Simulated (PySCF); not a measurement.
# C38H17F9O4: NMR shifts, electronic excitations, part 2 of 2

PySCF 2.14.0. Atoms count from 0.

### 4 NMR shifts: GIAO KT3/pcseg-1 in dimethylsulfoxide

What the job is given:

```
{"job": {"kind": "nmr", "basis": "pcseg-1", "pop": false, "xc": "KT3", "solvent": "dimethylsulfoxide", "grid": 3}, "charge": 0, "multiplicity": 1}
F     13.131624     2.680770    -1.358305
C     11.964571     2.048389    -1.489619
C     10.901636     2.351924    -0.646055
F     11.040101     3.288962     0.292608
C      9.685372     1.692070    -0.783490
F      8.671812     2.046793     0.019707
C      9.502365     0.691272    -1.746480
O      8.360280     0.022798    -1.968334
C      7.487276    -0.272859    -0.930734
C      7.954397    -0.646838     0.342864
C      7.063590    -0.992041     1.317919
C      5.674900    -1.003613     1.066307
C      4.738439    -1.356074     2.055511
C      3.397282    -1.371385     1.765074
O      2.527200    -1.669215     2.795327
C      1.235202    -1.956574     2.476320
C      0.874919    -3.152388     1.848550
F      1.833198    -4.028706     1.527248
C     -0.445026    -3.425389     1.522210
F     -0.748851    -4.570386     0.902743
C     -1.469510    -2.514340     1.808278
O     -2.735079    -2.819204     1.461102
C     -3.527069    -1.802114     0.935832
C     -2.972275    -0.865899     0.042956
C     -3.761695     0.100285    -0.506932
C     -5.133963     0.178177    -0.190669
C     -5.957141     1.182268    -0.725748
C     -7.291113     1.248014    -0.398813
O     -7.994476     2.311058    -0.884332
C     -9.344130     2.239314    -1.115277
C     -9.986966     1.088662    -1.558388
C    -11.340493     1.130497    -1.843113
C    -12.054618     2.307725    -1.700471
C    -11.407663     3.456084    -1.273977
C    -10.059044     3.425608    -0.978087
C     -7.845640     0.298869     0.485449
C     -7.063967    -0.690883     1.008611
C     -5.692205    -0.784372     0.692427
C     -4.859470    -1.775276     1.248017
C     -1.109453    -1.338285     2.478865
F     -2.055887    -0.445755     2.805123
C      0.212428    -1.063213     2.797451
F      0.517339     0.085130     3.407986
C      2.940306    -1.039652     0.475605
C      3.833502    -0.691034    -0.496324
C      5.217137    -0.657931    -0.233275
C      6.149127    -0.286226    -1.219806
C     10.583095     0.419369    -2.599373
F     10.430361    -0.507398    -3.548728
C     11.794431     1.085705    -2.481714
F     12.798332     0.797079    -3.309665
H      9.017479    -0.664211     0.535126
H      7.418414    -1.271977     2.297953
H      5.068252    -1.609792     3.050398
H     -1.921838    -0.928501    -0.203199
H     -3.343358     0.819963    -1.194651
H     -5.539694     1.924779    -1.388029
H     -9.428390     0.173836    -1.694258
H    -11.837649     0.236219    -2.188231
H    -13.109932     2.332536    -1.926248
H    -11.955718     4.381032    -1.172222
H     -9.538366     4.309163    -0.642901
H     -8.887008     0.377314     0.760689
H     -7.491601    -1.408513     1.693526
H     -5.267394    -2.510321     1.923915
H      1.880463    -1.049637     0.262959
H      3.483151    -0.430873    -1.483703
H      5.809877    -0.016425    -2.207513
```

With the program's defaults for keys left out, this is: GIAO KT3/pcseg-1 NMR shielding, non-relativistic, IEF-PCM dimethylsulfoxide.

The log of the run:

```text
start: PBE on a coarse grid of 62214 points
cycle   1  E = -2653.2748161469  dE =  9.565e+00  |g| = 1.410e+00  |ddm| = 1.115e+01
cycle   2  E = -2652.4107026674  dE =  8.641e-01  |g| = 2.566e+00  |ddm| = 4.760e+00
cycle   3  E = -2653.6429305396  dE = -1.232e+00  |g| = 4.561e-01  |ddm| = 3.183e+00
cycle   4  E = -2653.6857608830  dE = -4.283e-02  |g| = 1.246e-01  |ddm| = 5.850e-01
cycle   5  E = -2653.6886027401  dE = -2.842e-03  |g| = 5.462e-02  |ddm| = 1.906e-01
cycle   6  E = -2653.6892289233  dE = -6.262e-04  |g| = 2.215e-02  |ddm| = 9.338e-02
cycle   7  E = -2653.6893434395  dE = -1.145e-04  |g| = 6.521e-03  |ddm| = 3.438e-02
final grid: 792243 points
cycle   8  E = -2695.6413919917  dE = -6.117e-02  |g| = 5.429e-01  |ddm| = 1.898e+00
cycle   9  E = -2695.4792278879  dE =  1.622e-01  |g| = 1.108e+00  |ddm| = 1.764e+00
cycle  10  E = -2695.6874594787  dE = -2.082e-01  |g| = 7.663e-02  |ddm| = 1.267e+00
cycle  11  E = -2695.6888207827  dE = -1.361e-03  |g| = 2.325e-02  |ddm| = 1.163e-01
cycle  12  E = -2695.6889454023  dE = -1.246e-04  |g| = 8.305e-03  |ddm| = 4.105e-02
cycle  13  E = -2695.6889642844  dE = -1.888e-05  |g| = 2.471e-03  |ddm| = 1.341e-02
cycle  14  E = -2695.6889672970  dE = -3.013e-06  |g| = 5.954e-04  |ddm| = 3.752e-03
cycle  15  E = -2695.6889665318  dE =  7.652e-07  |g| = 2.237e-04  |ddm| = 1.016e-03
cycle  16  E = -2695.6889656453  dE =  8.866e-07  |g| = 6.698e-05  |ddm| = 3.947e-04
converged SCF energy = -2695.6889656453

GIAO shielding tensors (ppm)
atom      isotropic    diamagn.    paramagn.     s11        s22        s33       span
  0 F      347.890     481.735    -133.845    290.625    298.762    454.283    163.658
  1 C       53.049     285.848    -232.799     22.166     33.499    103.483     81.317
  2 C       51.926     253.707    -201.780     23.693     27.947    104.139     80.446
  3 F      345.730     476.115    -130.385    288.210    299.305    449.674    161.465
  4 C       50.321     221.549    -171.228     23.962     28.117     98.883     74.922
  5 F      324.082     471.517    -147.435    242.508    285.498    444.239    201.731
  6 C       62.459     234.611    -172.151     31.593     34.281    121.504     89.912
  7 O      191.313     421.478    -230.165    119.525    199.250    255.164    135.639
  8 C       43.323     287.611    -244.288    -25.999     49.980    105.987    131.986
  9 C       80.442     261.525    -181.083     -0.567     62.037    179.857    180.424
 10 C       69.409     241.307    -171.898    -15.336     60.507    163.057    178.394
 11 C       66.492     258.785    -192.293      3.702      8.509    187.266    183.564
 12 C       85.606     252.201    -166.595     19.684     74.659    162.474    142.790
 13 C       39.835     257.250    -217.415    -27.627     39.638    107.493    135.120
 14 O      203.423     405.596    -202.173    120.586    193.669    296.013    175.427
 15 C       65.142     281.927    -216.785     34.842     40.809    119.776     84.934
 16 C       47.991     258.863    -210.873     17.086     25.795    101.090     84.004
 17 F      331.382     483.367    -151.985    271.427    279.986    442.734    171.307
 18 C       49.144     263.560    -214.416     19.592     25.079    102.760     83.168
 19 F      339.259     480.934    -141.675    283.808    289.204    444.764    160.955
 20 C       59.158     276.042    -216.884     27.383     30.730    119.360     91.977
 21 O      193.448     402.924    -209.475    118.017    196.306    266.021    148.004
 22 C       41.131     259.880    -218.749    -26.936     45.755    104.574    131.509
 23 C       80.822     261.396    -180.574      0.163     64.115    178.188    178.025
 24 C       68.738     265.715    -196.977    -16.713     60.988    161.940    178.652
 25 C       65.677     264.074    -198.397      1.404      8.060    187.568    186.164
 26 C       82.369     249.540    -167.170     13.028     74.560    159.520    146.493
 27 C       43.108     283.746    -240.638    -27.198     43.707    112.816    140.014
 28 O      162.317     415.001    -252.684     94.041    157.417    235.493    141.452
 29 C       40.958     222.020    -181.062    -33.628     42.968    113.533    147.161
 30 C       82.091     245.440    -163.348      2.928     61.212    182.134    179.206
 31 C       69.224     242.584    -173.360    -25.965     55.383    178.255    204.220
 32 C       75.152     247.948    -172.796    -18.420     60.471    183.406    201.827
 33 C       68.129     245.601    -177.472    -28.158     54.046    178.498    206.656
 34 C       79.202     245.875    -166.673     -0.238     66.165    171.678    171.916
 35 C       80.719     264.090    -183.371      1.210     58.362    182.586    181.376
 36 C       69.253     242.224    -172.971    -16.151     60.702    163.209    179.360
 37 C       67.519     258.937    -191.417      5.195     10.549    186.814    181.619
 38 C       83.531     253.139    -169.608     15.817     72.224    162.552    146.736
 39 C       49.176     255.887    -206.711     22.634     26.387     98.507     75.873
 40 F      326.162     483.906    -157.744    251.240    283.251    443.995    192.756
 41 C       47.811     257.409    -209.598     11.940     28.132    103.361     91.421
 42 F      335.262     482.411    -147.148    278.864    286.260    440.664    161.800
 43 C       83.801     264.833    -181.033      4.742     66.238    180.421    175.679
 44 C       68.118     265.826    -197.708    -18.377     60.333    162.399    180.776
 45 C       67.490     264.469    -196.979      4.982     10.373    187.114    182.132
 46 C       83.207     253.020    -169.814     15.282     72.986    161.353    146.072
 47 C       50.337     236.262    -185.925     23.628     25.228    102.156     78.528
 48 F      339.467     476.683    -137.217    282.697    288.483    447.221    164.524
 49 C       51.723     280.176    -228.453     21.609     29.957    103.604     81.994
 50 F      345.912     480.837    -134.925    288.325    296.403    453.009    164.684
 51 H       24.534      30.678      -6.143     19.878     23.411     30.314     10.436
 52 H       23.902      31.083      -7.180     18.431     24.462     28.814     10.384
 53 H       24.050      36.300     -12.251     18.535     23.990     29.624     11.089
 54 H       24.586      43.435     -18.849     19.320     23.742     30.698     11.377
 55 H       23.922      44.016     -20.094     18.391     24.245     29.131     10.739
 56 H       24.220      39.427     -15.208     18.711     24.110     29.838     11.127
 57 H       24.547      33.743      -9.197     19.551     22.882     31.208     11.657
 58 H       24.427      22.885       1.542     20.807     24.712     27.762      6.955
 59 H       24.652      15.854       8.798     21.419     25.952     26.585      5.166
 60 H       24.268      19.649       4.619     20.853     25.049     26.902      6.049
 61 H       24.603      34.466      -9.863     20.653     24.213     28.942      8.289
 62 H       24.232      33.660      -9.428     18.502     23.221     30.973     12.471
 63 H       23.913      31.578      -7.665     18.541     24.458     28.738     10.197
 64 H       24.032      36.992     -12.960     18.672     24.003     29.419     10.747
 65 H       24.951      44.964     -20.012     18.685     23.716     32.454     13.769
 66 H       23.911      44.530     -20.619     18.033     24.127     29.572     11.540
 67 H       24.069      40.731     -16.661     18.340     23.973     29.896     11.556
```

It took 1.7 min on 4 threads of Arm Neoverse N1, shared host; peak memory 2 GiB.

### 5 NMR shifts: GIAO KT3/pcseg-1

The job, as its differences from that of step 4:

```diff
@@ -1,2 +1,2 @@
-{"job": {"kind": "nmr", "basis": "pcseg-1", "pop": false, "xc": "KT3", "solvent": "dimethylsulfoxide", "grid": 3}, "charge": 0, "multiplicity": 1}
+{"job": {"kind": "nmr", "basis": "pcseg-1", "pop": false, "xc": "KT3", "scf": {"max_cycle": 3}}, "charge": 0, "multiplicity": 1}
 F     13.131624     2.680770    -1.358305
```

Level: GIAO KT3/pcseg-1 NMR shielding, non-relativistic, gas phase.

The log of the run:

```text
final grid: 594992 points
cycle   1  E = -2695.0723874720  dE =  9.986e+00  |g| = 1.757e+00  |ddm| = 1.107e+01
cycle   2  E = -2693.0744580081  dE =  1.998e+00  |g| = 3.739e+00  |ddm| = 6.744e+00
cycle   3  E = -2695.6029889627  dE = -2.529e+00  |g| = 5.113e-01  |ddm| = 4.946e+00
SCF not converged, last energy = -2695.6029889627
```

It took 28 s on 4 threads of Arm Neoverse N1, shared host; peak memory 2.1 GiB.

Why it failed: The cap of 3 cycles ended the SCF at a gradient of 5.1e-01. Cure: raise the cap. Numbers printed on the way are no properties of the molecule.

### 6 Electronic excitations: TDA PBE/6-31G* in acetonitrile

The job, as its differences from that of step 5:

```diff
@@ -1,2 +1,2 @@
-{"job": {"kind": "nmr", "basis": "pcseg-1", "pop": false, "xc": "KT3", "scf": {"max_cycle": 3}}, "charge": 0, "multiplicity": 1}
+{"job": {"kind": "uv", "basis": "6-31G*", "grid": 1, "kgrid": 1, "vcut": 0.6, "nstates": 1, "ntriplets": 0, "tda": true, "delta": [], "pop": false, "xc": "PBE", "solvent": "acetonitrile", "scf": {"aux": "def2-universal-jkfit"}}, "charge": 0, "multiplicity": 1}
 F     13.131624     2.680770    -1.358305
```

With the program's defaults for keys left out, this is: TDA PBE/6-31G*, vertical, IEF-PCM acetonitrile (non-equilibrium linear response), core orbitals frozen in the response, virtual orbitals cut by energy.

The log of the run:

```text
final grid: 279606 points
cycle   1  E = -2654.0883525154  dE =  9.624e+00  |g| = 1.705e+00  |ddm| = 1.015e+01
cycle   2  E = -2652.7563660050  dE =  1.332e+00  |g| = 3.218e+00  |ddm| = 4.915e+00
cycle   3  E = -2654.5922084038  dE = -1.836e+00  |g| = 5.255e-01  |ddm| = 3.515e+00
cycle   4  E = -2654.6521535994  dE = -5.995e-02  |g| = 1.315e-01  |ddm| = 6.153e-01
cycle   5  E = -2654.6550613836  dE = -2.908e-03  |g| = 6.629e-02  |ddm| = 1.843e-01
cycle   6  E = -2654.6560149047  dE = -9.535e-04  |g| = 2.633e-02  |ddm| = 9.584e-02
cycle   7  E = -2654.6561811577  dE = -1.663e-04  |g| = 7.007e-03  |ddm| = 3.459e-02
cycle   8  E = -2654.6561929781  dE = -1.182e-05  |g| = 2.020e-03  |ddm| = 9.973e-03
cycle   9  E = -2654.6561923409  dE =  6.372e-07  |g| = 7.936e-04  |ddm| = 2.859e-03
cycle  10  E = -2654.6561953921  dE = -3.051e-06  |g| = 1.585e-04  |ddm| = 9.878e-04
cycle  11  E = -2654.6561940613  dE =  1.331e-06  |g| = 1.693e-04  |ddm| = 3.809e-04
cycle  12  E = -2654.6561948349  dE = -7.737e-07  |g| = 3.477e-05  |ddm| = 2.032e-04
converged SCF energy = -2654.6561948349

Static polarisability (au): isotropic 564.976, principal 320.224 441.997 932.706

Singlet excitations
state   eV       nm        f      main configurations
  1   3.0065    412.4   0.00637   H->L 0.88, H->L+1 0.09
```

Wall time 1.7 min (4 threads of Arm Neoverse N1, shared host); peak memory 2.8 GiB.

### 7 Summary of results

The summary covers parts 1 to 2.

| quantity | value |
| --- | --- |
| 13C shifts against TMS (KT3/pcSseg-1, means over atoms taken as alike) | 152.7, 151.3, 150.9, 148.9, 148.7, 144.0, 142.1, 140.9, 139.4, 138.1, 131.4, 128.0, 126.5, 124.2 ppm and more |
| 1H shifts against TMS (KT3/pcSseg-1, means over atoms taken as alike) | 7.72, 7.72, 7.70, 7.66, 7.65, 7.64, 7.58, 7.57, 7.52, 7.40, 7.25, 7.12, 7.10, 7.04 ppm and more |
| 19F shifts against CFCl3 (KT3/pcSseg-1, means over atoms taken as alike) | -176.1, -176.3, -176.4, -191.7, -193.3 ppm |
| 17O shifts against H2O (KT3/pcSseg-1) | 185.7, 153.9, 152.6, 143.1 ppm |
| lowest singlet (X3LYP/6-31G*) | 3.94 eV (315 nm), f = 0.191 |
| brightest single state of those computed | state 4, 4.33 eV, f = 0.352 |
| runs | 1 failed, 0 ended on unsound input |

NICS(1)zz of -21 ppm above the planar ring from C1 marks a diatropic (aromatic) ring current. NICS(1)zz of -25 ppm above the planar ring from C8 marks a diatropic (aromatic) ring current. NICS(1)zz of -26 ppm above the planar ring from C11 marks a diatropic (aromatic) ring current. The first singlet state (HOMO→LUMO+1 0.74, HOMO→LUMO 0.13) lies at 3.94 eV and is bright; of the 5 states computed, the strongest absorption comes from state 4 at 4.33 eV.
